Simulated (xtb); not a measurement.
# CH4O2SeSi (SMILES O=CO[SiH2][SeH]) at GFN0-xTB, part 2 of 2

xtb 6.7.1. The steps go on from the part before.

### Step 3. The triplet at the same level

.CHRG reads:

```
0
```

.UHF reads:

```
2
```

coord reads:

```
$coord
      4.063893825530     -1.361868926234     -0.377737355051  o
      3.078042603574      0.241223539808      0.861563934739  c
      0.654903485750      0.751922024989      0.832707816816  o
     -1.244460242111     -0.900586779213     -1.072249500374  si
     -4.934547342929      1.028748004985     -0.154333932598  se
      4.092390895490      1.485645987397      2.189493379775  h
     -1.249751475260     -3.532578428330     -0.281285733651  h
     -0.503290758772     -0.475662962830     -3.683718723778  h
     -3.957199888534      2.763157539428      1.685541216860  h
$end
```

Run with:

```console
$ xtb coord --grad --gfn0 > coord.out 2> xtb.err
```

The program printed:

```text
* xtb version 6.7.1
   ID    Z sym.   atoms
    1    8 o      1, 3
    2    6 c      2
    3   14 si     4
    4   34 se     5
    5    1 h      6-9

           -------------------------------------------------
          |                Calculation Setup                |
           -------------------------------------------------

          program call               : xtb coord --grad --gfn0
          coordinate file            : coord
          omp threads                :                     1

########################################################################
[WARNING] Please study the warnings concerning your input carefully
-1- prog_main_parseArguments: The use of '--gfn0' is discouraged, please use '--gfn 0' next time
########################################################################

           -------------------------------------------------
          |                 G F N 0 - x T B                 |
           -------------------------------------------------

      * Hamiltonian:
        H0-scaling (s, p, d)           2.000000    2.486800    2.270000
        zeta-weighting                 1.000000
      * Dispersion:
        s8                             2.850000
        a1                             0.800000
        a2                             4.600000
        s9                             0.000000
      * Repulsion:
        kExp                           1.500000
        rExp                           1.000000
      * Coulomb:
        alpha                          0.000000
        third order                    atomic
        anisotropic                    false
      * Polar bond correction:
        rad-shift                      0.053700
        strength                      -0.012900
        en-exp                         3.484700
        en-scale                       0.509700

          ...................................................
          :                      SETUP                      :
          :.................................................:
          :  # basis functions                  40          :
          :  # atomic orbitals                  38          :
          :  # shells                           20          :
          :  # electrons                        30          :
          :  electronic temp.          300.0000000     K    :
          :  accuracy                    1.0000000          :
          :  -> integral cutoff          0.2500000E+02      :
          :  -> integral neglect         0.1000000E-07      :
          ...................................................
  Checking positiv definite overlap ...  done.

         #    Occupation            Energy/Eh            Energy/eV
      -------------------------------------------------------------
         1        2.0000           -0.7632976             -20.7704
       ...           ...                  ...                  ...
        10        2.0000           -0.4775632             -12.9952
        11        2.0000           -0.4347411             -11.8299
        12        2.0000           -0.4323486             -11.7648
        13        2.0000           -0.4313715             -11.7382
        14        1.6763           -0.4115958             -11.2001
        15        1.3237           -0.4101958             -11.1620
        16        0.8601           -0.2440988              -6.6423 (HOMO)
        17        0.1399           -0.2406473              -6.5483 (LUMO)
        18                         -0.2261499              -6.1539
        19                         -0.1847353              -5.0269
        20                         -0.1752640              -4.7692
        21                         -0.1133814              -3.0853
       ...                                ...                  ...
        38                          0.9988859              27.1811
      -------------------------------------------------------------
                  HL-Gap            0.0034514 Eh            0.0939 eV
             Fermi-level            0.0000000 Eh            0.0000 eV

 EHT (total)                   0 d,  0 h,  0 min,  0.002 sec
 EHT setup                      ...        0 min,  0.000 sec (  2.260%)
 Coordination number            ...        0 min,  0.000 sec (  0.982%)
 EEQ model density              ...        0 min,  0.000 sec (  0.929%)
 D4 Dispersion                  ...        0 min,  0.000 sec (  3.904%)
 Integral evaluation            ...        0 min,  0.001 sec ( 29.673%)
 Cholesky factorization         ...        0 min,  0.000 sec (  1.250%)
 Zeroth order Hamiltonian       ...        0 min,  0.000 sec ( 11.192%)
 Gradient calculation           ...        0 min,  0.001 sec ( 45.182%)

         :::::::::::::::::::::::::::::::::::::::::::::::::::::
         ::                     SUMMARY                     ::
         :::::::::::::::::::::::::::::::::::::::::::::::::::::
         :: total energy             -15.809507191400 Eh    ::
         :: gradient norm              0.183617043011 Eh/a0 ::
         :: HOMO-LUMO gap              0.093917468616 eV    ::
         ::.................................................::
         :: H0 energy                -15.786441439230 Eh    ::
         :: repulsion energy           0.123125441530 Eh    ::
         :: electrostat energy        -0.120616190487 Eh    ::
         :: -> Gsolv                   0.000000000000 Eh    ::
         ::    -> Gsasa                0.000000000000 Eh    ::
         ::    -> Gshift               0.000000000000 Eh    ::
         :: dispersion energy         -0.002481085210 Eh    ::
         :: short-range corr.         -0.023093918003 Eh    ::
         :: add. restraining           0.000000000000 Eh    ::
         :: total charge              -0.000000000000 e     ::
         :::::::::::::::::::::::::::::::::::::::::::::::::::::

           -------------------------------------------------
          |                Property Printout                |
           -------------------------------------------------

    * Orbital Energies and Occupations

         #    Occupation            Energy/Eh            Energy/eV
      -------------------------------------------------------------
         1        2.0000           -0.7632976             -20.7704
       ...           ...                  ...                  ...
         4        2.0000           -0.6110420             -16.6273
         5        2.0000           -0.5713201             -15.5464
         6        2.0000           -0.5393558             -14.6766
         7        2.0000           -0.5137167             -13.9789
         8        2.0000           -0.5067034             -13.7881
         9        2.0000           -0.4992603             -13.5856
        10        2.0000           -0.4775632             -12.9952
        11        2.0000           -0.4347411             -11.8299
        12        2.0000           -0.4323486             -11.7648
        13        2.0000           -0.4313715             -11.7382
        14        1.6763           -0.4115958             -11.2001
        15        1.3237           -0.4101958             -11.1620
        16        0.8601           -0.2440988              -6.6423 (HOMO)
        17        0.1399           -0.2406473              -6.5483 (LUMO)
        18                         -0.2261499              -6.1539
        19                         -0.1847353              -5.0269
        20                         -0.1752640              -4.7692
        21                         -0.1133814              -3.0853
        22                         -0.1019795              -2.7750
        23                         -0.0999708              -2.7203
        24                         -0.0803673              -2.1869
        25                         -0.0468690              -1.2754
        26                         -0.0433714              -1.1802
        27                         -0.0195253              -0.5313
       ...                                ...                  ...
        38                          0.9988859              27.1811
      -------------------------------------------------------------
                  HL-Gap            0.0034514 Eh            0.0939 eV
             Fermi-level            0.0000000 Eh            0.0000 eV

     #   Z          covCN         q      C6AA      α(0)
     1   8 o        0.857    -0.560    25.069     6.718
     2   6 c        2.809     0.620    18.105     6.949
     3   8 o        1.624    -0.557    23.998     6.625
     4  14 si       3.663     0.627   133.306    21.357
     5  34 se       1.803    -0.317   238.256    26.970
     6   1 h        0.923     0.039     2.464     2.455
     7   1 h        0.921    -0.023     3.497     2.925
     8   1 h        0.921    -0.023     3.490     2.922
     9   1 h        0.926     0.194     1.127     1.660

 Mol. C6AA /au·bohr⁶  :       2225.193119
 Mol. C8AA /au·bohr⁸  :      99554.833892
 Mol. α(0) /au        :         78.580727

Wiberg/Mayer (AO) data.
largest (>0.10) Wiberg bond orders for each atom

 ---------------------------------------------------------------------------
     #   Z sym  total        # sym  WBO       # sym  WBO       # sym  WBO
 ---------------------------------------------------------------------------
     1   8 o    1.730 --     2 c    1.460     3 o    0.140
     2   6 c    3.513 --     1 o    1.460     3 o    1.069     6 h    0.900
     3   8 o    2.385 --     4 si   1.105     2 c    1.069     1 o    0.140
     4  14 si   3.912 --     3 o    1.105     8 h    0.878     7 h    0.877
                             5 se   0.872
     5  34 se   1.921 --     9 h    0.934     4 si   0.872
     6   1 h    0.974 --     2 c    0.900
     7   1 h    0.920 --     4 si   0.877
     8   1 h    0.920 --     4 si   0.878
     9   1 h    0.977 --     5 se   0.934
 ---------------------------------------------------------------------------

Topologies differ in total number of bonds
Writing topology from bond orders to xtbtopo.mol

 dipole moment from electron density (au)
     X       Y       Z
  -1.4161   0.5719   0.2267  total (Debye):    3.924

           -------------------------------------------------
          | TOTAL ENERGY              -15.809507191400 Eh   |
          | GRADIENT NORM               0.183617043011 Eh/α |
          | HOMO-LUMO GAP               0.093917468616 eV   |
           -------------------------------------------------

------------------------------------------------------------------------
------------------------------------------------------------------------
 total:
 * wall-time:     0 d,  0 h,  0 min,  0.009 sec
 *  cpu-time:     0 d,  0 h,  0 min,  0.009 sec
 * ratio c/w:     0.999 speedup
 SCF:
 * wall-time:     0 d,  0 h,  0 min,  0.002 sec
 *  cpu-time:     0 d,  0 h,  0 min,  0.002 sec
 * ratio c/w:     0.999 speedup
```

Standard error:

```text
normal termination of xtb
```

Wall time 0.026 s (1 thread of Intel Xeon 6975P-C (Granite Rapids), shared host).

### Step 4. What came out

This closing draws on all 2 parts.

At GFN0-xTB:

```
                                        quantity         value
                           singlet: total energy  -15.97457 Eh
                          singlet: dipole moment        1.82 D
                            singlet: HOMO energy     -11.16 eV
                            singlet: LUMO energy      -6.64 eV
                          singlet: HOMO–LUMO gap       4.52 eV
                      singlet: dispersion energy  -6.51 kJ/mol
               singlet: largest force on an atom    1.421 eV/Å
         singlet: mean polarisability (D4 model)    78.6 bohr³
                           triplet: total energy  -15.80951 Eh
                          triplet: dipole moment        3.92 D
            triplet: HOMO energy (partly filled)      -6.64 eV
                            triplet: LUMO energy      -6.55 eV
                      triplet: dispersion energy  -6.51 kJ/mol
               triplet: largest force on an atom    6.190 eV/Å
         triplet: mean polarisability (D4 model)    78.6 bohr³
vertical energy of the triplet above the singlet      4.492 eV
```

In words: The method runs without spin polarisation, so open shells lack the exchange term that lowers high spin: such gaps come out too high and can have the wrong sign. The largest force (singlet) is 1.42 eV/Å: the shape isn't a stationary point for this species at this level. At this shape the triplet lies 4.49 eV (433 kJ/mol) above the singlet.
